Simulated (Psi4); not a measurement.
**wB97M-V/6-311+G(d,p) run of [SiNH2F2]− (SMILES N[Si-](F)F)**

Aim: the energy change on altering one bond length of [SiNH2F2]− at wB97M-V/6-311+G**, from 2 runs. 

The calculation is run with Psi4 1.11.

3 further runs of the same task are left out: 1 that didn't finish, 2 set aside as unsound or not needed.

**1. The molecule**

[SiNH2F2]− has 6 atoms, charge -1, and is taken as a singlet. As SMILES, `N[Si-](F)F`. Geometry: relaxed at GFN2-xTB. This is one conformer, not always the lowest.

Bond lengths: N1–Si2 1.808 Å, Si2–F3 1.705 Å, Si2–F4 1.705 Å, N1–H5 1.013 Å, N1–H6 1.013 Å. Angles: N1–Si2–F3 95.8°, N1–Si2–F4 96.0°, F3–Si2–F4 94.3°, Si2–N1–H5 112.3°, Si2–N1–H6 112.4°, H5–N1–H6 107.5°.

**2. A single-point energy at wB97M-V/6-311+G(d,p)**

File f2h2nsi.dat:

```
memory 1.6 GB

molecule mol {
  -1 1
  N
  Si 1 r2
  F 2 r3 1 a3
  F 2 r4 3 a4 1 d4
  H 1 r5 2 a5 3 d5
  H 1 r6 5 a6 2 d6

  r2 = 1.808485
  r3 = 1.704635
  a3 = 95.75481
  r4 = 1.705165
  a4 = 94.28056
  d4 = -96.50418
  r5 = 1.013358
  a5 = 112.29928
  d5 = 69.21773
  r6 = 1.013303
  a6 = 107.46967
  d6 = -124.06227
  units angstrom
  symmetry c1
}

set globals {
  puream true
  e_convergence 1e-09
  d_convergence 1e-08
  scf_type pk
  dft_radial_points 99
  dft_spherical_points 590
}

result, w = energy('wb97m-v/6-311+G**', return_wfn=True)
```

Launch:

```
$ psi4 -n 1 f2h2nsi.dat f2h2nsi.out
```

f2h2nsi.out, cut to the lines that bear on the results:

```text
[...]
  Running in c1 symmetry.
[...]
  Nuclear repulsion =  169.429552836235985
[...]
  Multiplicity = 1
[...]
  Nalpha       = 21
  Nbeta        = 21
[...]
    Number of basis functions: 108
[...]
   @RKS iter   1:  -544.98228574008010   -7.58502e-01   8.48296e-03 DIIS/ADIIS
[...]
   @RKS iter  13:  -545.30858222942129   -1.52340e-11   5.86145e-09 DIIS
[...]
    Orbital Energies [Eh]
    ---------------------
    Doubly Occupied:
       1A    -66.228937     2A    -24.660181     3A    -24.659197
       4A    -14.291288     5A     -5.259018     6A     -3.575438
       7A     -3.573653     8A     -3.569377     9A     -1.085949
      10A     -1.066822    11A     -0.781004    12A     -0.447590
      13A     -0.407025    14A     -0.352943    15A     -0.352245
      16A     -0.335036    17A     -0.298763    18A     -0.284186
      19A     -0.284050    20A     -0.204627    21A     -0.090270
[...]
  @RKS Final Energy:  -545.30858222942129
   => Energetics <=
    Nuclear Repulsion Energy =            169.4295528362359846
    One-Electron Energy =               -1102.7127750404256403
    Two-Electron Energy =                 424.7981804723177675
    DFT Exchange-Correlation Energy =     -36.9955176421082612
    Empirical Dispersion Energy =           0.0000000000000000
    VV10 Nonlocal Energy =                  0.1719771445587997
    Total Energy =                       -545.3085822294212903
[...]
 Multipole Moments:
 ------------------------------------------------------------------------------------
     Multipole            Electronic (a.u.)      Nuclear  (a.u.)        Total (a.u.)
 ------------------------------------------------------------------------------------
 L = 1.  Multiply by 2.5417464519 to convert [e a0] to [Debye]
 Dipole X            :          1.9813748           -2.2578741           -0.2764993
 Dipole Y            :         -1.8021560            2.0166990            0.2145430
 Dipole Z            :          3.7680501           -4.4353541           -0.6673040
 Magnitude           :                                                    0.7535086
[...]
```

It took 4.9 min on 1 thread of Intel Xeon at 2.50GHz (Skylake/Cascade Lake), shared host; peak memory 0.73 GiB.

**3. The distorted shape at the same level**

File calc.dat:

```
memory 1.6 GB

molecule system {
  -1 1
  N     -0.39349011     3.07018323    -3.40378792
  Si     1.32833385     0.22635328    -4.19596112
  F      1.12640905    -2.56367805     2.31544363
  F     -1.22559322    -1.43312861    -5.24799055
  H      0.61532128     4.23848751    -2.27044358
  H     -0.90027686     4.07098219    -4.95564991
  units au
  symmetry c1
}

set {
  basis                6-311+G**
  reference            rks
  puream               true
  e_convergence        1e-09
  d_convergence        1e-08
  scf_type             pk
  dft_radial_points    99
  dft_spherical_points 590
}

energy_value, wavefunction = energy('wb97m-v', return_wfn=True)
```

Launch:

```
$ psi4 calc.dat calc.out -n 1
```

calc.out, cut to the lines that bear on the results:

```text
[...]
  Running in c1 symmetry.
[...]
  Nuclear repulsion =  134.970120889190042
[...]
  Multiplicity = 1
[...]
  Nalpha       = 21
  Nbeta        = 21
[...]
    Number of basis functions: 108
[...]
   @RKS iter   1:  -544.80968547820419   -1.00970e+00   9.38550e-03 DIIS/ADIIS
[...]
   @RKS iter  14:  -545.20417587643726   -2.92175e-11   7.79808e-09 DIIS
[...]
    Orbital Energies [Eh]
    ---------------------
    Doubly Occupied:
       1A    -66.334534     2A    -24.747330     3A    -24.483748
       4A    -14.371742     5A     -5.363356     6A     -3.680243
       7A     -3.677313     8A     -3.673126     9A     -1.160246
      10A     -0.858707    11A     -0.856221    12A     -0.511753
      13A     -0.476573    14A     -0.418574    15A     -0.395584
      16A     -0.379417    17A     -0.288451    18A     -0.215101
      19A     -0.120642    20A     -0.120466    21A     -0.120208
[...]
  @RKS Final Energy:  -545.20417587643726
   => Energetics <=
    Nuclear Repulsion Energy =            134.9701208891900421
    One-Electron Energy =               -1032.7530269580588538
    Two-Electron Energy =                 389.3043169729573947
    DFT Exchange-Correlation Energy =     -36.9008951460301873
    Empirical Dispersion Energy =           0.0000000000000000
    VV10 Nonlocal Energy =                  0.1753083655043483
    Total Energy =                       -545.2041758764372616
[...]
 Multipole Moments:
 ------------------------------------------------------------------------------------
     Multipole            Electronic (a.u.)      Nuclear  (a.u.)        Total (a.u.)
 ------------------------------------------------------------------------------------
 L = 1.  Multiply by 2.5417464519 to convert [e a0] to [Debye]
 Dipole X            :          0.1512909           -0.0772767            0.0740143
 Dipole Y            :         -3.3099097            6.1161673            2.8062576
 Dipole Z            :         -2.1668504           -2.1535286           -4.3203790
 Magnitude           :                                                    5.1523038
[...]
```

Wall time 4.9 min (1 thread of Intel Xeon at 2.50GHz (Skylake/Cascade Lake), shared host); peak memory 0.74 GiB.

**4. Results**

Level: wB97M-V/6-311+G**.

| quantity | value |
| --- | --- |
| first shape: total energy | -545.30858 Eh |
| first shape: HOMO energy | -2.46 eV |
| first shape: LUMO energy | 4.61 eV |
| first shape: HOMO–LUMO gap (to an unbound level, set by the basis) | 7.06 eV |
| distorted shape: total energy | -545.20418 Eh |
| distorted shape: HOMO energy | -3.27 eV |
| distorted shape: LUMO energy | 3.13 eV |
| distorted shape: HOMO–LUMO gap (to an unbound level, set by the basis) | 6.40 eV |
| energy change with the Si2–F3 bond stretched from 1.705 to 3.750 Å | 2.841 eV |

With the Si2–F3 bond stretched from 1.705 to 3.750 Å the energy rises by 2.84 eV (66 kcal/mol). The first shape isn't relaxed at this level, so the change isn't measured from a minimum.
